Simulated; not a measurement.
# AlSe4: one candidate of a structure search

Where does this trial cell of AlSe4 go when cell and atoms are let free?

Method: DFT PBE, scalar-relativistic, plane waves, PAW.

### 1 The structure to begin with

The structure is cubic, space group Im-3m (No. 229). Conventional cell: a = 6.272 Å, b = 6.272 Å, c = 6.272 Å, α = 90.00°, β = 90.00°, γ = 90.00°. Al (site symmetry m-3m) has 8 Se at 2.72 Å as nearest neighbours. Around Se (site symmetry -3m) lie 2 Al at 2.72 Å.

Structure file:

```
Al Se
1.0
    -3.13622    3.13622    3.13622
     3.13622   -3.13622    3.13622
     3.13622    3.13622   -3.13622
Al Se
1 4
Cartesian
  0.0000 0.0000 0.0000
  1.5681 1.5681 1.5681
  -1.5681 1.5681 1.5681
  1.5681 1.5681 -1.5681
  1.5681 -1.5681 1.5681
```

Recipe of the guess: species swapped into a database cell of Hg4Pt (Im-3m, No. 229), with Se on the Hg sites and Al on the Pt sites. The dimensions are guesses.

### 2 The guess as it stands, on a coarse mesh

Contents of input.yaml:

```yaml
crystal:
  lattice:
    - [-3.13622112, 3.13622112, 3.13622112]
    - [3.13622112, -3.13622112, 3.13622112]
    - [3.13622112, 3.13622112, -3.13622112]
  atoms:
    - { symbol: Al, position: [0.0, 0.0, 0.0] }
    - { symbol: Se, position: [0.5, 0.5, 0.5] }
    - { symbol: Se, position: [0.5, 0.0, 0.0] }
    - { symbol: Se, position: [0.0, 0.0, 0.5] }
    - { symbol: Se, position: [0.0, 0.5, 0.0] }
basis:
  ecutwfc: 420
kpoints:
  mp_grid: { grid: [4, 4, 4] }
hamiltonian:
  xc: pbe
scf:
  occupations: { method: gaussian, width: 0.1 }
  lower_state_search: "off"
output:
  forces: true
  stress: true
  eigenvalues: true
```

Run with:

```bash
$ dft run input.yaml --threads 1 --pin off --max-ram 2048MiB --backend cpu --events-out ev --progress --plain --runs-dir out
```

The log of the run, cut to the lines that bear on the results:

```text
Warning: RAYON_NUM_THREADS=1 ignored (pool sized by the plan → 1); use --threads N
[...]
Pseudopotentials: kind: paw
Pseudopotential: Al, paw, valence charge 3, recommended cutoff 420 eV (normal), Al.paw
Pseudopotential: Se, paw, valence charge 16, recommended cutoff 420 eV (normal), Se.paw
Functional definition: PBE
[...]
Crystal: 5 atoms, lattice volume = 123.390 Å³
Basis set: ecut = 420 eV, 2347 PW (Γ), exchange–correlation on 80×80×80 points (8 copies of the dense FFT grid, shifted against one another)
Bands: 41, of which v1, the nominal top of the filled ones, is band 34 counted from 1 (33 counted from 0)
Symmetry: 48 space group operations
Space group: Im-3m (ITA 229), of the structure as read, at distance tolerance 5.0e-5 Å
k-points: 8 of 64
[...]
SCF iter   1: F=—  HF=-22412.720296 eV  |F-HF|=—  |Δ(HF+E_count)|=         —  Δρ=1.23e-3  dr2=1.60e-3  ethr=1.77e-3  ⟨swp⟩=8.1  Hψ=1265  notcnv=0
[...]
SCF iter   6: F=-22412.721057 eV  HF=-22412.721057 eV  |F-HF|=7.77e-9  |Δ(HF+E_count)|=   4.96e-7  Δρ=3.74e-6  dr2=3.19e-8  ethr=1.49e-10  ⟨swp⟩=9.0  Hψ=1468  notcnv=0
[...]
SCF converged after 6 iterations
Free energy (F): -22412.721057 eV
[...]
E sigma→0 (E₀):  -22412.701575 eV
Entropy (-TS):   -0.038965 eV (-7.793 meV/atom)
Fermi energy:    7.213062 eV
[...]
--- Forces (eV/Å), atoms counted from 1 ---
  atom   1  Al    -0.00000000     0.00000000    -0.00000000
  atom   2  Se     0.00000000     0.00000000     0.00000000
  atom   3  Se     0.00000000    -0.00000000    -0.00000000
  atom   4  Se     0.00000000     0.00000000    -0.00000000
  atom   5  Se     0.00000000    -0.00000000     0.00000000
[...]
--- Stress (GPa, compression-positive) ---
       -2.792619       0.000000      -0.000000
        0.000000      -2.792619      -0.000000
       -0.000000      -0.000000      -2.792619
  P = ⅓ Tr σ = -2.7926 GPa (-27.926 kbar)
--- Band table (eV; the first three rows and the last of 8) ---
[...]
```

It took 3.2 s on 1 thread of Arm Neoverse V1, shared host; peak memory 0.36 GiB.

The probe gives pressure -2.8 GPa, largest force 0.00 eV/Å, gap on this mesh none (metal). The coarse relaxation is skipped.

### 3 Relaxation on the finer mesh

input.yaml, as its differences from that of step 2:

```diff
@@ -14,3 +14,3 @@
 kpoints:
-  mp_grid: { grid: [4, 4, 4] }
+  mp_grid: { grid: [8, 8, 8] }
 hamiltonian:
@@ -19,3 +19,2 @@
   occupations: { method: gaussian, width: 0.1 }
-  lower_state_search: "off"
 output:
@@ -24 +23,6 @@
   eigenvalues: true
+relax:
+  adjacent_minimum: "off"
+  f_tol: 0.01
+  max_steps: 80
+  cell: { stress_tol: 0.05 }
```

Run with:

```bash
$ dft run input.yaml --threads 1 --pin off --max-ram 2048MiB --backend cpu --events-out ev --progress --plain --runs-dir out
```

The log of the run:

```text
Warning: RAYON_NUM_THREADS=1 ignored (pool sized by the plan → 1); use --threads N
Engine: dft, aarch64-unknown-linux-gnu
[... 4 set-up lines as earlier in the session ...]
  parameter kappa = 0.804
  parameter beta = 0.06672455060314922
  exchange = pbe_x(kappa = kappa, mu = beta*pi^2/3)
  correlation = pbe_c(beta = beta)
Crystal: 5 atoms, lattice volume = 123.390 Å³
Basis set: ecut = 420 eV, 2347 PW (Γ), exchange–correlation on 80×80×80 points (8 copies of the dense FFT grid, shifted against one another)
Bands: 41, of which v1, the nominal top of the filled ones, is band 34 counted from 1 (33 counted from 0)
[... 2 set-up lines as earlier in the session ...]
k-points: 29 of 512
Non-local potential: Al, projectors of the file, l = 0: 2, l = 1: 2, l = 2: 1
Non-local potential: Se, projectors of the file, l = 0: 2, l = 1: 2, l = 2: 3, l = 3: 1
PAW form: soft (Blöchl's): semilocal exchange-correlation on the pseudo side does not see the compensation charge
PAW one-centre angular grid: Al, 110 points (default); XC on 64 Gauss nodes
PAW one-centre angular grid: Se, 590 points (default); XC on 64 Gauss nodes
Initial density: superposition of atomic densities (neutral atoms: chi_scale 0, normalization atom), corrected by the library's trained network
Initial wavefunctions: pseudopotential atomic-orbital guess
Functional: x = pbe(κ = 0.804, μ = 0.2195149727645171), c = pbe(β = 0.06672455060314922)
SCF iter   1: F=—  HF=-22412.872610 eV  |F-HF|=—  |Δ(HF+E_count)|=         —  Δρ=1.37e-3  dr2=3.56e-3  ethr=1.77e-3  ⟨swp⟩=8.0  Hψ=4641  notcnv=0  defer=1
preconditioner: auto → LDOS  [metal: Δε(μ)=0.029 eV  Ē_g=9.280 eV  σ=0.100 eV  W_gap=0.16  n_scr=42 (ndim 8)  ℏωp=17.4 eV  f_vac=0.057  D(μ)=5.06/eV (n_scr^D=42)  β→1.0]
SCF iter   2: F=—  HF=-22412.872252 eV  |F-HF|=—  |Δ(HF+E_count)|=   3.58e-4  Δρ=3.14e-4  dr2=1.05e-4  ethr=5.31e-6  ⟨swp⟩=2.0  Hψ=2086  notcnv=0  defer=6
SCF iter   3: F=—  HF=-22412.872322 eV  |F-HF|=—  |Δ(HF+E_count)|=   6.98e-5  Δρ=1.19e-4  dr2=2.22e-5  ethr=1.57e-7  ⟨swp⟩=2.0  Hψ=2107  notcnv=0  defer=6
SCF iter   4: F=—  HF=-22412.872281 eV  |F-HF|=—  |Δ(HF+E_count)|=   4.15e-5  Δρ=4.07e-5  dr2=1.16e-6  ethr=3.31e-8  ⟨swp⟩=2.0  Hψ=2104  notcnv=0  defer=6
SCF iter   5: F=—  HF=-22412.872283 eV  |F-HF|=—  |Δ(HF+E_count)|=   2.03e-6  Δρ=9.23e-6  dr2=1.07e-7  ethr=1.72e-9  ⟨swp⟩=2.0  Hψ=2107  notcnv=0  defer=6
SCF iter   6: F=-22412.872283 eV  HF=-22412.872283 eV  |F-HF|=2.78e-9  |Δ(HF+E_count)|=   1.07e-7  Δρ=1.42e-6  dr2=1.59e-9  ethr=1.49e-10  ⟨swp⟩=8.4  Hψ=4755  notcnv=0
SCF 1 converged in 6 iterations: F = -22412.872283 eV  dr2 = 1.59e-9
relax step   1: F+E_penalty+E_count = -22412.87228293 eV  Δ(F+E_penalty+E_count) = +0.000e0 eV  max|allowed force component| = 2.123e-30 eV/Å  Δτ_max = 0.0000 Å  P = -2.787 GPa  Ω = 123.390 Å³  (6 SCF iters, dr2 threshold 1.00e-7 eV, accepted)
Crystal: 5 atoms, lattice volume = 114.683 Å³
Basis set: ecut = 420 eV, 2243 PW (Γ), exchange–correlation on 80×80×80 points (8 copies of the dense FFT grid, shifted against one another)
Initial density: handed on by an earlier stage of this run
Initial wavefunctions: those handed on with the density
iter 1 solved again at ethr=1.98e-5 eV; its pass at ethr=3.10e-3 eV (dr2=1.32e-2 eV) is discarded
SCF iter   1: F=—  HF=-22412.924797 eV  |F-HF|=—  |Δ(HF+E_count)|=         —  Δρ=2.14e-3  dr2=1.35e-2  ethr=1.98e-5  ⟨swp⟩=1.1  Hψ=5377  notcnv=0
preconditioner: auto → LDOS  [metal: Δε(μ)=0.037 eV  Ē_g=9.585 eV  σ=0.100 eV  W_gap=0.21  n_scr=18 (ndim 8)  ℏωp=18.0 eV  f_vac=0.046  D(μ)=4.93/eV (n_scr^D=42)  β→1.0]
SCF iter   2: F=—  HF=-22412.919914 eV  |F-HF|=—  |Δ(HF+E_count)|=   4.88e-3  Δρ=8.36e-4  dr2=5.38e-4  ethr=1.98e-5  ⟨swp⟩=2.0  Hψ=1572  notcnv=0
SCF iter   3: F=—  HF=-22412.920121 eV  |F-HF|=—  |Δ(HF+E_count)|=   2.07e-4  Δρ=2.02e-4  dr2=8.70e-5  ethr=8.03e-7  ⟨swp⟩=2.0  Hψ=2157  notcnv=0
SCF iter   4: F=—  HF=-22412.920036 eV  |F-HF|=—  |Δ(HF+E_count)|=   8.48e-5  Δρ=8.38e-5  dr2=1.58e-5  ethr=1.30e-7  ⟨swp⟩=2.0  Hψ=2157  notcnv=0
SCF iter   5: F=—  HF=-22412.920032 eV  |F-HF|=—  |Δ(HF+E_count)|=   3.50e-6  Δρ=1.75e-5  dr2=6.15e-7  ethr=2.36e-8  ⟨swp⟩=3.0  Hψ=2223  notcnv=0
SCF iter   6: F=-22412.920032 eV  HF=-22412.920032 eV  |F-HF|=4.11e-9  |Δ(HF+E_count)|=   1.45e-7  Δρ=2.70e-6  dr2=8.54e-9  ethr=7.46e-10  ⟨swp⟩=5.5  Hψ=4446  notcnv=0
SCF 2 converged in 6 iterations: F = -22412.920032 eV  dr2 = 8.54e-9
relax step   2: F+E_penalty+E_count = -22412.92003245 eV  Δ(F+E_penalty+E_count) = -4.775e-2 eV  max|allowed force component| = 4.838e-30 eV/Å  Δτ_max = 0.0000 Å  P = +1.336 GPa  Ω = 114.683 Å³  energy of the carried Pulay correction = +7.647e-4 eV  (6 SCF iters, dr2 threshold 5.00e-7 eV, accepted)
Crystal: 5 atoms, lattice volume = 117.367 Å³
Basis set: ecut = 420 eV, 2315 PW (Γ), exchange–correlation on 80×80×80 points (8 copies of the dense FFT grid, shifted against one another)
iter 1 solved again at ethr=2.35e-6 eV; its pass at ethr=3.10e-3 eV (dr2=1.57e-3 eV) is discarded
SCF iter   1: F=—  HF=-22412.930298 eV  |F-HF|=—  |Δ(HF+E_count)|=         —  Δρ=7.18e-4  dr2=1.58e-3  ethr=2.35e-6  ⟨swp⟩=2.1  Hψ=5989  notcnv=0
preconditioner: auto → LDOS  [metal: Δε(μ)=0.015 eV  Ē_g=9.491 eV  σ=0.100 eV  W_gap=0.08  n_scr=18 (ndim 8)  ℏωp=17.8 eV  f_vac=0.054  D(μ)=4.91/eV (n_scr^D=42)  β→1.0]
SCF iter   2: F=—  HF=-22412.929745 eV  |F-HF|=—  |Δ(HF+E_count)|=   5.53e-4  Δρ=2.84e-4  dr2=6.41e-5  ethr=2.35e-6  ⟨swp⟩=2.0  Hψ=1572  notcnv=0
SCF iter   3: F=—  HF=-22412.929755 eV  |F-HF|=—  |Δ(HF+E_count)|=   1.02e-5  Δρ=6.87e-5  dr2=1.04e-5  ethr=9.56e-8  ⟨swp⟩=2.0  Hψ=2157  notcnv=0
SCF iter   4: F=—  HF=-22412.929748 eV  |F-HF|=—  |Δ(HF+E_count)|=   7.32e-6  Δρ=2.60e-5  dr2=1.45e-6  ethr=1.55e-8  ⟨swp⟩=2.0  Hψ=2157  notcnv=0
SCF iter   5: F=-22412.929748 eV  HF=-22412.929748 eV  |F-HF|=2.35e-8  |Δ(HF+E_count)|=   4.60e-7  Δρ=5.67e-6  dr2=4.53e-8  ethr=7.46e-10  ⟨swp⟩=5.6  Hψ=5075  notcnv=0
SCF 3 converged in 5 iterations: F = -22412.929748 eV  dr2 = 4.53e-8
relax step   3: F+E_penalty+E_count = -22412.92974767 eV  Δ(F+E_penalty+E_count) = -9.715e-3 eV  max|allowed force component| = 1.912e-30 eV/Å  Δτ_max = 0.0000 Å  P = -0.117 GPa  Ω = 117.367 Å³  energy of the carried Pulay correction = +5.231e-4 eV  (5 SCF iters, dr2 threshold 5.00e-7 eV, accepted)
Crystal: 5 atoms, lattice volume = 117.146 Å³
iter 1 solved again at ethr=1.45e-8 eV; its pass at ethr=3.10e-3 eV (dr2=9.72e-6 eV) is discarded
SCF iter   1: F=—  HF=-22412.929866 eV  |F-HF|=—  |Δ(HF+E_count)|=         —  Δρ=5.51e-5  dr2=9.04e-6  ethr=1.45e-8  ⟨swp⟩=2.0  Hψ=5092  notcnv=0
preconditioner: auto → LDOS  [metal: Δε(μ)=0.007 eV  Ē_g=9.497 eV  σ=0.100 eV  W_gap=0.04  n_scr=18 (ndim 8)  ℏωp=17.8 eV  f_vac=0.051  D(μ)=4.94/eV (n_scr^D=42)  β→1.0]
SCF iter   2: F=—  HF=-22412.929852 eV  |F-HF|=—  |Δ(HF+E_count)|=   1.45e-5  Δρ=2.12e-5  dr2=3.53e-7  ethr=1.35e-8  ⟨swp⟩=2.0  Hψ=1573  notcnv=0
SCF iter   3: F=—  HF=-22412.929852 eV  |F-HF|=—  |Δ(HF+E_count)|=   9.27e-8  Δρ=5.07e-6  dr2=5.67e-8  ethr=5.12e-11  ⟨swp⟩=5.2  Hψ=4879  notcnv=0
SCF iter   4: F=-22412.929852 eV  HF=-22412.929852 eV  |F-HF|=9.00e-9  |Δ(HF+E_count)|=   4.31e-8  Δρ=2.54e-6  dr2=1.43e-8  ethr=5.12e-11  ⟨swp⟩=4.0  Hψ=4180  notcnv=0
SCF 4 converged in 4 iterations: F = -22412.929852 eV  dr2 = 1.43e-8
relax step   4: F+E_penalty+E_count = -22412.92985154 eV  Δ(F+E_penalty+E_count) = -1.039e-4 eV  max|allowed force component| = 1.693e-30 eV/Å  Δτ_max = 0.0000 Å  P = -0.005 GPa  Ω = 117.146 Å³  energy of the carried Pulay correction = +5.428e-4 eV  (4 SCF iters, dr2 threshold 3.43e-8 eV, accepted)
Basis set: ecut = 420 eV, 2315 PW (Γ), exchange–correlation on 72×72×72 points (8 copies of the dense FFT grid, shifted against one another)
Initial wavefunctions: pseudopotential atomic-orbital guess (no wavefunctions were taken with the density)
iter 1 solved again at ethr=8.52e-7 eV; its pass at ethr=3.10e-3 eV (dr2=5.71e-4 eV) is discarded
SCF iter   1: F=—  HF=-22412.929342 eV  |F-HF|=—  |Δ(HF+E_count)|=         —  Δρ=2.09e-5  dr2=6.98e-8  ethr=8.52e-7  ⟨swp⟩=2.4  Hψ=7048  notcnv=0
eigensolver tolerance schedule: the retry pair's looser diagonalisation over-reported the residual by 8184.10 of it (diagonalisation noise at an unbounded share of the residual, at the tolerance the schedule requests for it); recorded, not acted on — ethr = c·dr2/N_el stays at c = 1.0e-1
preconditioner: auto → LDOS  [metal: Δε(μ)=0.005 eV  Ē_g=9.497 eV  σ=0.100 eV  W_gap=0.03  n_scr=18 (ndim 8)  ℏωp=17.8 eV  f_vac=0.054  D(μ)=4.94/eV (n_scr^D=42)  β→1.0]
SCF iter   2: F=—  HF=-22412.929354 eV  |F-HF|=—  |Δ(HF+E_count)|=   1.24e-5  Δρ=5.94e-6  dr2=5.13e-8  ethr=1.04e-10  ⟨swp⟩=3.3  Hψ=2860  notcnv=0
SCF iter   3: F=—  HF=-22412.929354 eV  |F-HF|=—  |Δ(HF+E_count)|=   1.83e-7  Δρ=1.67e-6  dr2=1.18e-9  ethr=7.66e-11  ⟨swp⟩=2.0  Hψ=2187  notcnv=0
SCF iter   4: F=—  HF=-22412.929354 eV  |F-HF|=—  |Δ(HF+E_count)|=   1.25e-9  Δρ=3.15e-7  dr2=1.24e-10  ethr=1.77e-12  ⟨swp⟩=2.0  Hψ=2158  notcnv=0
SCF iter   5: F=-22412.929354 eV  HF=-22412.929354 eV  |F-HF|=7.28e-12  |Δ(HF+E_count)|=  3.64e-11  Δρ=5.28e-8  dr2=6.80e-12  ethr=1.00e-12  ⟨swp⟩=5.0  Hψ=4475  notcnv=0
SCF 5 converged in 5 iterations: F = -22412.929354 eV  dr2 = 6.80e-12
relax step   5: F+E_penalty+E_count = -22412.92935390 eV  Δ(F+E_penalty+E_count) = +4.976e-4 eV  max|allowed force component| = 4.838e-30 eV/Å  Δτ_max = 0.0000 Å  P = -0.007 GPa  Ω = 117.146 Å³  stress off target by 6.64e-3 GPa  SCF on the basis re-selected at this cell (its energy is not comparable with the rows above)  (5 SCF iters)
basis re-selected at this cell: Δ(F+E_penalty+E_count) = +4.976e-4 eV, ΔP = -0.002 GPa vs the last step (what re-selecting the basis moved, of the pressure what is left beyond the Pulay correction that the steps carried, after the strain that the cell walked since its last selection, with what the two solves' SCF thresholds leave and, on support functions, any second-order correction that the steps lacked; it is no measure of the basis error at this ecutwfc). The dense FFT grid was sized anew with the basis: this SCF ran on 36×36×36 points, the steps before it on 40×40×40, so part of this shift can come from that change (see relax.cell in the input reference). This SCF's stress stands 6.64e-3 GPa from its target on what of the cell is left free (relax.cell.stress_tol is 5.00e-2 GPa) and its largest allowed force component is 4.84e-30 eV/Å (relax.f_tol is 1.00e-2 eV/Å): within both
SCF converged after 5 iterations
Free energy (F): -22412.929354 eV
Harris-Foulkes:  -22412.929354 eV  (|F-HF|=7.28e-12)
Internal energy: -22412.904669 eV  (E = F + TS)
E sigma→0 (E₀):  -22412.917012 eV
Entropy (-TS):   -0.024685 eV (-4.937 meV/atom)
Fermi energy:    8.000468 eV
--- Per-component energies (eV) ---
  E_band       = -1552.769551
  E_kinetic    = 490.277041
  E_local      = -9799.963539  (includes V_loc(G=0)·N_el)
  E_nonlocal   = -2368.837213
  E_hartree    = 4837.952515
  E_xc         = -453.449641
  E_vxc        = -417.506775  (∫ρ·V_xc dr)
  E_paw        = -8114.441722  (= ΣΔE_a)
  E_vpaw       = 867.358265  (= ΣTr[D̂ρ^β])
  E_aug_tail   = -0.002347  (compensation charges beyond the density's cutoff)
  E_ewald      = -7004.439763
  E_smearing   = -0.024685  (= −TS)
  E_closure    = -0.000000  (closes the sum)
  Σ components = -22412.929354   (vs F -22412.929354, Δ=0.00e0)
--- Forces (eV/Å), atoms counted from 1 ---
  atom   1  Al    -0.00000000     0.00000000     0.00000000
  atom   2  Se     0.00000000    -0.00000000     0.00000000
  atom   3  Se     0.00000000    -0.00000000    -0.00000000
  atom   4  Se     0.00000000     0.00000000     0.00000000
  atom   5  Se     0.00000000    -0.00000000    -0.00000000
  max |Σ_I F_I| component: 1.40e-29 eV/Å
--- Stress (GPa, compression-positive) ---
       -0.006636      -0.000000      -0.000000
        0.000000      -0.006636       0.000000
       -0.000000      -0.000000      -0.006636
  P = ⅓ Tr σ = -0.0066 GPa (-0.066 kbar)
--- Band table (eV; the first three rows and the last of 29) ---
  k-point 0: bands = ["-40.1348", "-40.1315", "-40.1315", "-40.1315", "-40.1249", "-40.1249", "-40.1204", "-40.1204", "-40.1204", "-40.1156", "-40.1156", "-40.1156", "-40.0997", "-40.0997", "-40.0958", "-40.0958", "-40.0958", "-40.0931", "-40.0931", "-40.0931", "-7.0304", "-4.1669", "-4.1669", "-4.1669", "2.3011", "2.3011", "2.3011", "4.0041", "4.0041", "4.0041", "5.5473", "8.2022", "8.2022", "8.2022", "9.5552", "10.4015", "10.4015", "11.0326", "11.0326", "13.7066", "14.6630"]
  k-point 1: bands = ["-40.1347", "-40.1316", "-40.1314", "-40.1314", "-40.1247", "-40.1245", "-40.1206", "-40.1202", "-40.1202", "-40.1159", "-40.1157", "-40.1157", "-40.0996", "-40.0995", "-40.0959", "-40.0958", "-40.0958", "-40.0934", "-40.0932", "-40.0932", "-6.9463", "-4.3098", "-4.2080", "-4.1912", "2.1723", "2.3333", "2.5345", "4.0178", "4.0396", "4.2057", "5.8942", "7.8127", "7.9084", "8.2696", "9.2107", "10.0566", "10.2550", "11.3078", "11.3765", "14.0801", "14.9725"]
  k-point 2: bands = ["-40.1343", "-40.1319", "-40.1314", "-40.1314", "-40.1242", "-40.1234", "-40.1210", "-40.1198", "-40.1198", "-40.1168", "-40.1160", "-40.1160", "-40.0992", "-40.0989", "-40.0964", "-40.0956", "-40.0956", "-40.0942", "-40.0935", "-40.0935", "-6.6993", "-4.6964", "-4.3022", "-4.2481", "1.9483", "2.4036", "3.1974", "4.0999", "4.1887", "4.7849", "6.2854", "6.9647", "7.7824", "8.2211", "8.4723", "9.1674", "9.9467", "12.0436", "12.3420", "14.0800", "14.6658"]
  k-point 28: bands = ["-40.1331", "-40.1331", "-40.1331", "-40.1298", "-40.1241", "-40.1241", "-40.1241", "-40.1188", "-40.1188", "-40.1188", "-40.1145", "-40.1145", "-40.0981", "-40.0981", "-40.0981", "-40.0960", "-40.0960", "-40.0960", "-40.0920", "-40.0920", "-5.5267", "-5.5267", "-5.5267", "-2.8707", "-0.5496", "2.5198", "2.5198", "4.5653", "4.5653", "4.5653", "8.8457", "8.8457", "8.8457", "9.5650", "9.5650", "9.5650", "10.4616", "10.4616", "10.4616", "12.7924", "16.2606"]
--- Relaxed structure (4 steps of the walk, 4 accepted, 1 SCFs on fresh bases) ---
  F+E_penalty+E_count = -22412.92935390 eV   max|allowed force component| = 4.838e-30 eV/Å   (the final SCF, on the basis selected at the relaxed cell)
  cell:  # Å, volume = 117.1462 Å³
    - [-3.0824027806354644, 3.0824027806354644, 3.0824027806354644]
    - [3.0824027806354644, -3.0824027806354644, 3.0824027806354644]
    - [3.0824027806354644, 3.0824027806354644, -3.0824027806354644]
  atoms:
    - { symbol: Al, position: [-1.975011113352713e-36, 2.1589190308473397e-37, -2.7506227651512423e-36] }
    - { symbol: Se, position: [0.5, 0.5, 0.5] }
    - { symbol: Se, position: [0.5, 0.0, 0.0] }
    - { symbol: Se, position: [0.0, 0.0, 0.5] }
    - { symbol: Se, position: [0.0, 0.5, 0.0] }
```

It took 41 s on 1 thread of Arm Neoverse V1, shared host; peak memory 0.43 GiB.

The steps of the relaxation:

```csv
step,energy from step 1 (eV/cell),largest force component (eV/Å),pressure (GPa),volume (Å³)
1,0.0000,0.0000,-2.79,123.39
2,-0.0477,0.0000,1.34,114.68
3,-0.0575,0.0000,-0.12,117.37
4,-0.0576,0.0000,0.00,117.15
5,-0.0571,0.0000,-0.01,117.15
```

Step 1 is the start. Step 5 repeats the geometry before it on a plane-wave basis chosen anew for that cell, so its energy need not be comparable with the rows above.

Lengths and angles in the start's conventional setting:

|  | before | after | change |
| --- | --- | --- | --- |
| a (Å) | 6.272 | 6.165 | -1.7 % |
| b (Å) | 6.272 | 6.165 | -1.7 % |
| c (Å) | 6.272 | 6.165 | -1.7 % |
| volume (Å³/atom) | 24.68 | 23.43 | -5.1 % |
| shortest distance (Å) | 2.716 | 2.669 | -1.7 % |
| space group (0.01 Å) | Im-3m | Im-3m | same |

Forces and stress were held to the start's 48 operations: a distortion of lower symmetry was not tested.

(Part 1 of 2 ends here.)
